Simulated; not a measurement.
# Cd3SeS2: a trial structure relaxed, part 2 of 2

The task: take a trial cell of Cd3SeS2 to zero force and stress.

DFT PBE, scalar-relativistic, plane waves, PAW. The steps go on from the part before.

## (4) Relaxation on the finer mesh

The end of the coarse run is made exact in the group found at a tolerance of 0.06 Å and reduced to its primitive cell.

input.yaml

```yaml
crystal:
  lattice:
    - [-2.1305653898, 2.1305653898, 9.0154389792]
    - [2.1305653898, -2.1305653898, 9.0154389792]
    - [2.1305653898, 2.1305653898, -9.0154389792]
  atoms:
    - { symbol: Cd, position: [0.8390510976, 0.8390510976, 0.0] }
    - { symbol: Cd, position: [0.5, 0.5, 0.0] }
    - { symbol: Cd, position: [0.1609489024, 0.1609489024, 0.0] }
    - { symbol: Se, position: [0.75, 0.25, 0.5] }
    - { symbol: S, position: [0.4196253908, 0.9196253908, 0.5] }
    - { symbol: S, position: [0.0803746092, 0.5803746092, 0.5] }
basis:
  ecutwfc: 420
kpoints:
  mp_grid: { grid: [10, 10, 10] }
hamiltonian:
  xc: pbe
scf:
  occupations: { method: gaussian, width: 0.02 }
output:
  forces: true
  stress: true
  eigenvalues: true
  write_density: true
  write_potential: true
  elf: true
  volumetric_format: npy
relax:
  adjacent_minimum: "off"
  f_tol: 0.01
  max_steps: 80
  cell: { stress_tol: 0.05 }
```

The run is started by

```console
dft run input.yaml --threads 1 --pin off --max-ram 2560MiB --backend cpu --events-out ev --progress --plain --runs-dir out
```

The log of the run:

```text
Warning: RAYON_NUM_THREADS=1 ignored (pool sized by the plan → 1); use --threads N
basis.fft_grid_basis auto: the FFT boxes are laid along the combinations [[1, -1, 0], [0, 1, 0], [1, 0, 1]] of the cell's own vectors, 6.026, 9.506 and 4.261 Å long. The dense box has 45×64×30 points. Along the cell's own vectors, as sized, it would have 64×64×64, 3.03 times as many. Of the 8 symmetry operations that the crystal satisfies within crystal.symmetry.tolerance (time reversal apart; of a slab, those that keep its plane) the dense box along the cell's own vectors carries 8, and the one as laid loses 7 of those. basis.fft_grid_basis: typed keeps the cell's own vectors: state it where this run's energies or levels are differenced outside the engine with another run's, or held beside a run that keeps those vectors. Those combinations have planes normal to reciprocal vector 3, as the cell's own vectors have. Each planar average written beside output.write_density, output.write_potential has a row for each plane of the box: 30. The volumetric files lie along those combinations, not along the cell's own vectors: a cube or XSF file states them, and fields.json those of NumPy files.
[... 10 set-up lines as earlier in the session ...]
Crystal: 6 atoms, lattice volume = 163.695 Å³
Basis set: ecut = 420 eV, 3183 PW (Γ), FFT grids on a1−a2, a2, a1+a3, exchange–correlation on 90×128×60 points (8 copies of the dense FFT grid, shifted against one another)
Bands: 53, of which v1, the nominal top of the filled ones, is band 44 counted from 1 (43 counted from 0)
[... 1 set-up line as earlier in the session ...]
Space group: I-4m2 (ITA 119), of the structure as read, at distance tolerance 5.5e-5 Å
k-points: 102 of 1000 (time reversal used)
[... 10 set-up lines as earlier in the session ...]
SCF iter   1: F=—  HF=-32040.423228 eV  |F-HF|=—  |Δ(HF+E_count)|=         —  Δρ=8.28e-4  dr2=2.71e-3  ethr=1.77e-3  ⟨swp⟩=6.4  Hψ=19282  notcnv=0  defer=4
preconditioner: auto → Resta (q_TF=auto, 2.460 Å⁻¹)  ε∞=4.5  [insulator: Δε(μ)=0.774 eV  Ē_g=11.406 eV  σ=0.020 eV  W_gap=1.00  n_scr=42 (ndim 8)  ℏωp=21.3 eV  f_vac=0.174  D(μ)=0.00/eV (n_scr^D=0)  ε∞_Penn≈4.5]
SCF iter   2: F=—  HF=-32040.424859 eV  |F-HF|=—  |Δ(HF+E_count)|=   1.63e-3  Δρ=4.33e-4  dr2=6.22e-4  ethr=3.08e-6  ⟨swp⟩=2.0  Hψ=9451  notcnv=0  defer=305
SCF iter   3: F=—  HF=-32040.424888 eV  |F-HF|=—  |Δ(HF+E_count)|=   2.89e-5  Δρ=1.62e-4  dr2=5.07e-5  ethr=7.07e-7  ⟨swp⟩=2.0  Hψ=8551  notcnv=0  defer=305
SCF iter   4: F=—  HF=-32040.424896 eV  |F-HF|=—  |Δ(HF+E_count)|=   7.80e-6  Δρ=8.27e-5  dr2=1.37e-5  ethr=5.76e-8  ⟨swp⟩=2.0  Hψ=8309  notcnv=0  defer=305
SCF iter   5: F=—  HF=-32040.424917 eV  |F-HF|=—  |Δ(HF+E_count)|=   2.16e-5  Δρ=2.99e-5  dr2=2.21e-6  ethr=1.56e-8  ⟨swp⟩=2.0  Hψ=7799  notcnv=0  defer=305
SCF iter   6: F=—  HF=-32040.424918 eV  |F-HF|=—  |Δ(HF+E_count)|=   1.15e-6  Δρ=1.04e-5  dr2=1.98e-7  ethr=2.51e-9  ⟨swp⟩=2.0  Hψ=8309  notcnv=0  defer=305
SCF iter   7: F=-32040.424919 eV  HF=-32040.424919 eV  |F-HF|=3.03e-8  |Δ(HF+E_count)|=   2.99e-7  Δρ=4.24e-6  dr2=3.87e-8  ethr=1.14e-10  ⟨swp⟩=12.5  Hψ=37018  notcnv=0
SCF 1 converged in 7 iterations: F = -32040.424919 eV  dr2 = 3.87e-8
  Residual-converged pass: ⟨swp⟩=1.0  Hψ=5814  notcnv=0  max |occ|·‖R‖ = 7.1e-9 eV (tolerance 1.0e-8 eV)  dr2=3.87e-8  dr2_onsite=7.71e-9  max |Δocc| = 3.1e-180
relax step   1: F+E_penalty+E_count = -32040.42491882 eV  Δ(F+E_penalty+E_count) = +0.000e0 eV  max|allowed force component| = 2.011e-2 eV/Å  Δτ_max = 0.0000 Å  P = -0.134 GPa  Ω = 163.695 Å³  (7 SCF iters, dr2 threshold 1.00e-7 eV, accepted)
Crystal: 6 atoms, lattice volume = 163.109 Å³
[... 2 set-up lines as earlier in the session ...]
iter 1 solved again at ethr=2.69e-7 eV; its pass at ethr=3.10e-3 eV (dr2=2.37e-4 eV) is discarded
SCF iter   1: F=—  HF=-32040.425294 eV  |F-HF|=—  |Δ(HF+E_count)|=         —  Δρ=3.80e-4  dr2=1.80e-4  ethr=2.69e-7  ⟨swp⟩=2.3  Hψ=22762  notcnv=0
preconditioner: auto → Resta (q_TF=auto, 2.462 Å⁻¹)  ε∞=4.5  [insulator: Δε(μ)=0.802 eV  Ē_g=11.414 eV  σ=0.020 eV  W_gap=1.00  n_scr=42 (ndim 8)  ℏωp=21.4 eV  f_vac=0.171  D(μ)=0.00/eV (n_scr^D=0)  ε∞_Penn≈4.5]
SCF iter   2: F=—  HF=-32040.425247 eV  |F-HF|=—  |Δ(HF+E_count)|=   4.73e-5  Δρ=1.93e-4  dr2=3.92e-5  ethr=2.04e-7  ⟨swp⟩=2.4  Hψ=7471  notcnv=0
SCF iter   3: F=—  HF=-32040.425226 eV  |F-HF|=—  |Δ(HF+E_count)|=   2.10e-5  Δρ=4.49e-5  dr2=4.76e-6  ethr=4.46e-8  ⟨swp⟩=2.1  Hψ=7762  notcnv=0
SCF iter   4: F=—  HF=-32040.425226 eV  |F-HF|=—  |Δ(HF+E_count)|=   6.15e-7  Δρ=1.49e-5  dr2=6.83e-7  ethr=5.41e-9  ⟨swp⟩=2.0  Hψ=8670  notcnv=0
SCF iter   5: F=—  HF=-32040.425226 eV  |F-HF|=—  |Δ(HF+E_count)|=   1.98e-8  Δρ=7.26e-6  dr2=7.87e-8  ethr=7.76e-10  ⟨swp⟩=2.0  Hψ=8670  notcnv=0
SCF iter   6: F=-32040.425226 eV  HF=-32040.425226 eV  |F-HF|=1.38e-8  |Δ(HF+E_count)|=   1.27e-7  Δρ=2.12e-6  dr2=9.90e-9  ethr=6.09e-11  ⟨swp⟩=8.0  Hψ=27838  notcnv=0
SCF 2 converged in 6 iterations: F = -32040.425226 eV  dr2 = 9.90e-9
relax step   2: F+E_penalty+E_count = -32040.42522636 eV  Δ(F+E_penalty+E_count) = -3.075e-4 eV  max|allowed force component| = 1.864e-2 eV/Å  Δτ_max = 0.0064 Å  P = +0.049 GPa  Ω = 163.109 Å³  energy of the carried Pulay correction = +1.253e-4 eV  (6 SCF iters, dr2 threshold 5.36e-8 eV, accepted)
Crystal: 6 atoms, lattice volume = 163.243 Å³
iter 1 solved again at ethr=4.19e-8 eV; its pass at ethr=3.10e-3 eV (dr2=3.69e-5 eV) is discarded
SCF iter   1: F=—  HF=-32040.425318 eV  |F-HF|=—  |Δ(HF+E_count)|=         —  Δρ=1.89e-4  dr2=3.57e-5  ethr=4.19e-8  ⟨swp⟩=3.0  Hψ=22563  notcnv=0
preconditioner: auto → Resta (q_TF=auto, 2.461 Å⁻¹)  ε∞=4.5  [insulator: Δε(μ)=0.800 eV  Ē_g=11.410 eV  σ=0.020 eV  W_gap=1.00  n_scr=42 (ndim 8)  ℏωp=21.4 eV  f_vac=0.171  D(μ)=0.00/eV (n_scr^D=0)  ε∞_Penn≈4.5]
SCF iter   2: F=—  HF=-32040.425285 eV  |F-HF|=—  |Δ(HF+E_count)|=   3.29e-5  Δρ=9.60e-5  dr2=8.24e-6  ethr=4.05e-8  ⟨swp⟩=2.1  Hψ=6839  notcnv=0
SCF iter   3: F=—  HF=-32040.425290 eV  |F-HF|=—  |Δ(HF+E_count)|=   4.33e-6  Δρ=1.97e-5  dr2=9.51e-7  ethr=9.37e-9  ⟨swp⟩=2.1  Hψ=7754  notcnv=0
SCF iter   4: F=—  HF=-32040.425290 eV  |F-HF|=—  |Δ(HF+E_count)|=   7.64e-8  Δρ=7.02e-6  dr2=1.39e-7  ethr=1.08e-9  ⟨swp⟩=2.0  Hψ=8670  notcnv=0
SCF iter   5: F=-32040.425290 eV  HF=-32040.425290 eV  |F-HF|=1.98e-8  |Δ(HF+E_count)|=   2.67e-8  Δρ=3.16e-6  dr2=1.62e-8  ethr=2.47e-11  ⟨swp⟩=5.3  Hψ=30508  notcnv=0
SCF 3 converged in 5 iterations: F = -32040.425290 eV  dr2 = 1.62e-8
relax step   3: F+E_penalty+E_count = -32040.42528986 eV  Δ(F+E_penalty+E_count) = -6.349e-5 eV  max|allowed force component| = 1.100e-3 eV/Å  Δτ_max = 0.0033 Å  P = +0.006 GPa  Ω = 163.243 Å³  energy of the carried Pulay correction = +9.668e-5 eV  (5 SCF iters, dr2 threshold 2.17e-8 eV, accepted)
[... 1 set-up line as earlier in the session ...]
iter 1 solved again at ethr=1.05e-7 eV; its pass at ethr=3.10e-3 eV (dr2=9.27e-5 eV) is discarded
SCF iter   1: F=—  HF=-32040.425054 eV  |F-HF|=—  |Δ(HF+E_count)|=         —  Δρ=6.76e-6  dr2=2.64e-8  ethr=1.05e-7  ⟨swp⟩=3.0  Hψ=33731  notcnv=0
eigensolver tolerance schedule: the retry pair's looser diagonalisation over-reported the residual by 3515.05 of it (diagonalisation noise at 0.14 of the residual, at the tolerance the schedule requests for it); recorded, not acted on — ethr = c·dr2/N_el stays at c = 1.0e-1
preconditioner: auto → Resta (q_TF=auto, 2.461 Å⁻¹)  ε∞=4.5  [insulator: Δε(μ)=0.799 eV  Ē_g=11.410 eV  σ=0.020 eV  W_gap=1.00  n_scr=42 (ndim 8)  ℏωp=21.4 eV  f_vac=0.171  D(μ)=0.00/eV (n_scr^D=0)  ε∞_Penn≈4.5]
SCF iter   2: F=—  HF=-32040.425191 eV  |F-HF|=—  |Δ(HF+E_count)|=   1.37e-4  Δρ=3.41e-6  dr2=1.16e-8  ethr=2.99e-11  ⟨swp⟩=2.1  Hψ=9899  notcnv=0
SCF iter   3: F=—  HF=-32040.425191 eV  |F-HF|=—  |Δ(HF+E_count)|=   1.22e-8  Δρ=1.09e-6  dr2=2.71e-9  ethr=1.32e-11  ⟨swp⟩=2.0  Hψ=6730  notcnv=0
SCF iter   4: F=—  HF=-32040.425191 eV  |F-HF|=—  |Δ(HF+E_count)|=   3.38e-9  Δρ=3.92e-7  dr2=4.47e-10  ethr=3.08e-12  ⟨swp⟩=2.0  Hψ=8160  notcnv=0
SCF iter   5: F=-32040.425191 eV  HF=-32040.425191 eV  |F-HF|=3.64e-12  |Δ(HF+E_count)|=  7.02e-10  Δρ=1.28e-7  dr2=3.96e-11  ethr=1.00e-12  ⟨swp⟩=4.0  Hψ=25005  notcnv=0
SCF 4 converged in 5 iterations: F = -32040.425191 eV  dr2 = 3.96e-11
relax step   4: F+E_penalty+E_count = -32040.42519102 eV  Δ(F+E_penalty+E_count) = +9.883e-5 eV  max|allowed force component| = 1.096e-3 eV/Å  Δτ_max = 0.0000 Å  P = +0.006 GPa  Ω = 163.243 Å³  stress off target by 1.66e-2 GPa  SCF on the basis re-selected at this cell (its energy is not comparable with the rows above)  (5 SCF iters)
basis re-selected at this cell: Δ(F+E_penalty+E_count) = +9.883e-5 eV, ΔP = +0.000 GPa vs the last step (what re-selecting the basis moved, of the pressure what is left beyond the Pulay correction that the steps carried, after the strain that the cell walked since its last selection, with what the two solves' SCF thresholds leave and, on support functions, any second-order correction that the steps lacked; it is no measure of the basis error at this ecutwfc). This SCF's stress stands 1.66e-2 GPa from its target on what of the cell is left free (relax.cell.stress_tol is 5.00e-2 GPa) and its largest allowed force component is 1.10e-3 eV/Å (relax.f_tol is 1.00e-2 eV/Å): within both
SCF converged after 5 iterations
Free energy (F): -32040.425191 eV
Harris-Foulkes:  -32040.425191 eV  (|F-HF|=3.64e-12)
Internal energy: -32040.425191 eV  (E = F + TS)
E sigma→0 (E₀):  -32040.425191 eV
Fermi energy:    6.877739 eV
--- Per-component energies (eV) ---
  E_band       = -1953.319026
  E_kinetic    = 1844.400419
  E_local      = -14904.080240  (includes V_loc(G=0)·N_el)
  E_nonlocal   = -437.813572
  E_hartree    = 6946.436420
  E_xc         = -827.302532
  E_vxc        = -936.053217  (∫ρ·V_xc dr)
  E_paw        = -15362.636589  (= ΣΔE_a)
  E_vpaw       = -1412.644704  (= ΣTr[D̂ρ^β])
  E_aug_tail   = -0.000604  (compensation charges beyond the density's cutoff)
  E_ewald      = -9299.428492
  E_smearing   = -0.000000  (= −TS)
  E_closure    = 0.000000  (closes the sum)
  Σ components = -32040.425191   (vs F -32040.425191, Δ=0.00e0)
--- Forces (eV/Å), atoms counted from 1 ---
  atom   1  Cd    -0.00000000     0.00000000    -0.00063662
  atom   2  Cd    -0.00000000    -0.00000000     0.00000000
  atom   3  Cd    -0.00000000     0.00000000     0.00063662
  atom   4  Se     0.00000000     0.00000000     0.00000000
  atom   5  S      0.00000000     0.00000000    -0.00109553
  atom   6  S      0.00000000    -0.00000000     0.00109553
  max |Σ_I F_I| component: 2.43e-17 eV/Å
--- Stress (GPa, compression-positive) ---
        0.001331       0.000000       0.000000
        0.000000       0.001331      -0.000000
       -0.000000       0.000000       0.016567
  P = ⅓ Tr σ = 0.0064 GPa (0.064 kbar)
--- Band table (eV; the first three rows and the last of 102) ---
  k-point 0: bands = ["-94.8979", "-94.8979", "-94.8915", "-55.9803", "-55.9803", "-55.9698", "-55.9656", "-55.9655", "-55.9595", "-55.9595", "-55.9581", "-55.9581", "-39.9070", "-39.9056", "-39.9056", "-39.8917", "-39.8889", "-5.7229", "-5.3840", "-5.3354", "-1.2019", "-1.2019", "-1.1972", "-1.0161", "-1.0100", "-1.0100", "-0.9884", "-0.9884", "-0.9772", "-0.8223", "-0.8180", "-0.7758", "-0.7574", "-0.7321", "-0.6760", "3.3629", "3.4485", "4.9202", "4.9202", "5.2441", "5.2441", "6.4239", "6.4782", "6.4782", "7.2770", "10.1151", "10.2073", "10.5356", "10.7413", "12.7732", "12.7732", "12.7777", "14.5807"]
  k-point 1: bands = ["-94.8979", "-94.8979", "-94.8915", "-55.9803", "-55.9803", "-55.9698", "-55.9656", "-55.9655", "-55.9595", "-55.9595", "-55.9581", "-55.9581", "-39.9070", "-39.9056", "-39.9056", "-39.8917", "-39.8889", "-5.6769", "-5.3711", "-5.3248", "-1.1798", "-1.1753", "-1.1739", "-1.0416", "-1.0353", "-1.0281", "-1.0104", "-0.9398", "-0.9230", "-0.8257", "-0.8137", "-0.7802", "-0.7646", "-0.6760", "-0.6158", "3.2131", "3.2981", "4.7504", "4.9186", "5.1365", "5.2340", "5.7040", "6.2292", "6.2762", "8.1671", "10.4167", "10.4471", "10.9409", "11.0565", "12.3040", "13.0399", "13.0601", "13.7074"]
  k-point 2: bands = ["-94.8979", "-94.8979", "-94.8915", "-55.9804", "-55.9803", "-55.9698", "-55.9656", "-55.9655", "-55.9595", "-55.9595", "-55.9582", "-55.9582", "-39.9070", "-39.9056", "-39.9056", "-39.8917", "-39.8889", "-5.5563", "-5.3374", "-5.2976", "-1.1205", "-1.1110", "-1.0958", "-1.0514", "-1.0509", "-1.0375", "-1.0265", "-0.8741", "-0.8602", "-0.8367", "-0.7992", "-0.7962", "-0.7875", "-0.5456", "-0.4815", "2.9325", "2.9957", "4.3465", "4.5393", "4.5852", "5.2579", "5.4317", "5.7665", "5.8081", "9.3085", "10.7492", "10.8208", "11.4521", "11.8400", "12.0542", "12.7882", "12.8691", "13.8046"]
  k-point 101: bands = ["-94.8979", "-94.8979", "-94.8915", "-55.9803", "-55.9803", "-55.9698", "-55.9656", "-55.9655", "-55.9595", "-55.9595", "-55.9581", "-55.9581", "-39.9070", "-39.9056", "-39.9056", "-39.8917", "-39.8889", "-5.6157", "-5.5881", "-5.2402", "-1.1595", "-1.1595", "-1.1293", "-1.1164", "-1.1164", "-1.1131", "-1.0080", "-0.9228", "-0.9228", "-0.8476", "-0.8209", "-0.8066", "-0.7963", "-0.7483", "-0.4388", "2.6664", "4.6881", "4.6881", "4.9135", "4.9363", "5.7749", "5.7749", "6.1487", "6.1487", "8.9178", "8.9963", "9.9410", "10.4968", "11.7222", "11.7708", "13.4429", "13.4429", "13.5655"]
--- Relaxed structure (3 steps of the walk, 3 accepted, 1 SCFs on fresh bases) ---
  F+E_penalty+E_count = -32040.42519102 eV   max|allowed force component| = 1.096e-3 eV/Å   (the final SCF, on the basis selected at the relaxed cell)
  cell:  # Å, volume = 163.2428 Å³
    - [-2.1275831008247454, 2.1275831008247454, 9.01573182285802]
    - [2.1275831008247454, -2.1275831008247454, 9.01573182285802]
    - [2.1275831008247454, 2.1275831008247454, -9.01573182285802]
  atoms:
    - { symbol: Cd, position: [0.838877250772614, 0.838877250772614, -3.970966843854789e-19] }
    - { symbol: Cd, position: [0.5, 0.5, -2.488531471255235e-19] }
    - { symbol: Cd, position: [0.1611227492273861, 0.1611227492273861, -1.0060960986556797e-19] }
    - { symbol: Se, position: [0.75, 0.25, 0.5] }
    - { symbol: S, position: [0.41954931166973497, 0.919549311669735, 0.5] }
    - { symbol: S, position: [0.08045068833026507, 0.580450688330265, 0.5] }
```

Run time: 2.7 min. Hardware: 1 thread of Intel Xeon Gold 6455B (Sapphire Rapids), shared host; peak memory 0.89 GiB.

Relaxation path:

| step | E - E(step 1) (eV/cell) | largest force component (eV/Å) | pressure (GPa) | volume (Å³) |
| --- | --- | --- | --- | --- |
| 1 | 0.0000 | 0.0201 | -0.13 | 163.70 |
| 2 | -0.0003 | 0.0186 | 0.05 | 163.11 |
| 3 | -0.0004 | 0.0011 | 0.01 | 163.24 |
| 4 | -0.0003 | 0.0011 | 0.01 | 163.24 |

Step 1 is the start. Step 4 repeats the geometry before it on a plane-wave basis chosen anew for that cell, so its energy need not be comparable with the rows above.

Lengths and angles in the start's conventional setting:

|  | before | after | change |
| --- | --- | --- | --- |
| a (Å) | 4.261 | 4.255 | -0.1 % |
| b (Å) | 4.261 | 4.255 | -0.1 % |
| c (Å) | 18.031 | 18.031 | 0.0 % |
| volume (Å³/atom) | 27.28 | 27.21 | -0.3 % |
| shortest distance (Å) | 2.577 | 2.575 | -0.1 % |
| space group (0.01 Å) | I-4m2 | I-4m2 | same |

Forces and stress were held to the start's 8 operations: a distortion of lower symmetry was not tested.

Axes a, b and c in the maps are those of this run's conventional cell (a, b, c = 4.255, 4.255, 18.031 Å).

Density in a lattice plane of the grid's cell (edges 4.26 and 18.03 Å, at 0.000 of the third edge), which holds Cd and Se and S.

Ten even steps from ' ' (0.01 e/Å³) to '@' (44.34 e/Å³):
```
            
            
==          
            
      @@    
            
            
            
            
++          
            
            
            
            
            
            
==          
            
            
            
```
Columns run along the first of these edges and rows up along the second, over one cell in 6 and 20 even steps from the bottom left corner. Atoms in the plane (fractional): Cd at (0.00, 0.84), Cd at (0.00, 0.50), Cd at (0.00, 0.16), Se at (0.50, 0.75), S at (0.50, 0.42), S at (0.50, 0.08).

ELF in the same plane.

Ten even steps from ' ' (0.01) to '@' (0.91):
```
            
::..      ..
@@==..::..==
==::##%%##::
..++%%  %%++
  --##%%##--
    ..::..  
            
--::      ::
@@==::++::==
--..@@##@@..
  ==%%--%%==
    ++##++  
            
..          
==::..  ..::
@@==--##--==
::::@@--@@::
  ==%%##%%==
    --++--  
```
Columns run along the first of these edges and rows up along the second, over one cell in 6 and 20 even steps from the bottom left corner. Atoms in the plane (fractional): Cd at (0.00, 0.84), Cd at (0.00, 0.50), Cd at (0.00, 0.16), Se at (0.50, 0.75), S at (0.50, 0.42), S at (0.50, 0.08).

Both are smooth fields of the valence electrons: close to the nuclei they are not physical.

The highest ELF values outside the cores: 0.89 in the shell around S, 0.8 Å from S; 0.82 in the shell around Se, 0.9 Å from Se.

## (5) Variant: mixing.algorithm msr1, mixing.beta 0.9, mixing.ndim 8

input.yaml

```yaml
crystal:
  lattice:
    - [-2.1275831008, 2.1275831008, 9.0157318229]
    - [2.1275831008, -2.1275831008, 9.0157318229]
    - [2.1275831008, 2.1275831008, -9.0157318229]
  atoms:
    - { symbol: Cd, position: [0.8388772508, 0.8388772508, 0.0] }
    - { symbol: Cd, position: [0.5, 0.5, 0.0] }
    - { symbol: Cd, position: [0.1611227492, 0.1611227492, 0.0] }
    - { symbol: Se, position: [0.75, 0.25, 0.5] }
    - { symbol: S, position: [0.4195493117, 0.9195493117, 0.5] }
    - { symbol: S, position: [0.0804506883, 0.5804506883, 0.5] }
basis:
  ecutwfc: 420
kpoints:
  mp_grid: { grid: [10, 10, 10] }
hamiltonian:
  xc: pbe
scf:
  occupations: { method: gaussian, width: 0.02 }
  mixing: { algorithm: msr1, beta: 0.9, ndim: 8 }
output:
  forces: true
  eigenvalues: true
  stress: true
```

The run is started by

```console
dft run input.yaml --threads 1 --pin off --max-ram 2560MiB --backend cpu --events-out ev --progress --plain --runs-dir out
```

The log of the run (excerpt; [...] marks lines left out):

```text
Warning: RAYON_NUM_THREADS=1 ignored (pool sized by the plan → 1); use --threads N
[...]
[... 5 set-up lines as earlier in the session ...]
[...]
Crystal: 6 atoms, lattice volume = 163.243 Å³
Basis set: ecut = 420 eV, 3183 PW (Γ), FFT grids on a1+a3, a2+a3, a3, exchange–correlation on 60×60×128 points (8 copies of the dense FFT grid, shifted against one another)
Bands: 53, of which v1, the nominal top of the filled ones, is band 44 counted from 1 (43 counted from 0)
[... 2 set-up lines as earlier in the session ...]
k-points: 102 of 1000 (time reversal used)
[...]
SCF iter   7: F=-32040.425191 eV  HF=-32040.425191 eV  |F-HF|=8.20e-9  |Δ(HF+E_count)|=   2.91e-7  Δρ=2.21e-6  dr2=1.22e-8  ethr=1.14e-10  ⟨swp⟩=8.2  Hψ=21368  notcnv=0
[...]
SCF converged after 7 iterations
Free energy (F): -32040.425191 eV
[...]
E sigma→0 (E₀):  -32040.425191 eV
Fermi energy:    6.877768 eV
[...]
--- Forces (eV/Å), atoms counted from 1 ---
  atom   1  Cd    -0.00000000     0.00000000    -0.00064108
  atom   2  Cd    -0.00000000     0.00000000    -0.00000000
  atom   3  Cd    -0.00000000     0.00000000     0.00064108
  atom   4  Se     0.00000000     0.00000000     0.00000000
  atom   5  S      0.00000000     0.00000000    -0.00109244
  atom   6  S      0.00000000    -0.00000000     0.00109244
[...]
--- Stress (GPa, compression-positive) ---
        0.001282       0.000000      -0.000000
        0.000000       0.001282       0.000000
       -0.000000       0.000000       0.016509
  P = ⅓ Tr σ = 0.0064 GPa (0.064 kbar)
--- Band table (eV; the first three rows and the last of 102) ---
[...]
```

Run time: 35 s. Hardware: 1 thread of Intel Xeon Gold 6455B (Sapphire Rapids), shared host; peak memory 0.81 GiB.

```
    run     ending  energy change  pressure (GPa)  gap (eV)  force (eV/Å)  cycles     time
 step 4  converged              0             0.0      0.80          0.00       -  2.7 min
variant  converged   0.0 meV/atom             0.0      0.80          0.00       7     35 s
```

With the changed mixing the energy agrees within 0.5 meV/atom.

## (6) Summary of results

This closing draws on all 2 parts. Changes of volume or cell count from the first structure of part 1.

| quantity | value |
| --- | --- |
| symmetry at the end (tolerance 0.02 Å) | space group I-4m2 (No. 119) |
| conventional cell | a = 4.255 Å, b = 4.255 Å, c = 18.031 Å, α = 90.00°, β = 90.00°, γ = 90.00° |
| volume | 27.21 Å³/atom |
| energy over the elements | -0.65 eV/atom |
| gap on the mesh | 0.80 eV |

**Reading.** The space group I-4m2 (No. 119) is kept, and the volume per atom grows by 10.7 % from the first guess. It lies below the elements, which doesn't yet make it stable: competing phases were not computed in this session. No finished test with a distortion of lower symmetry is shown, so the end may be a saddle point.
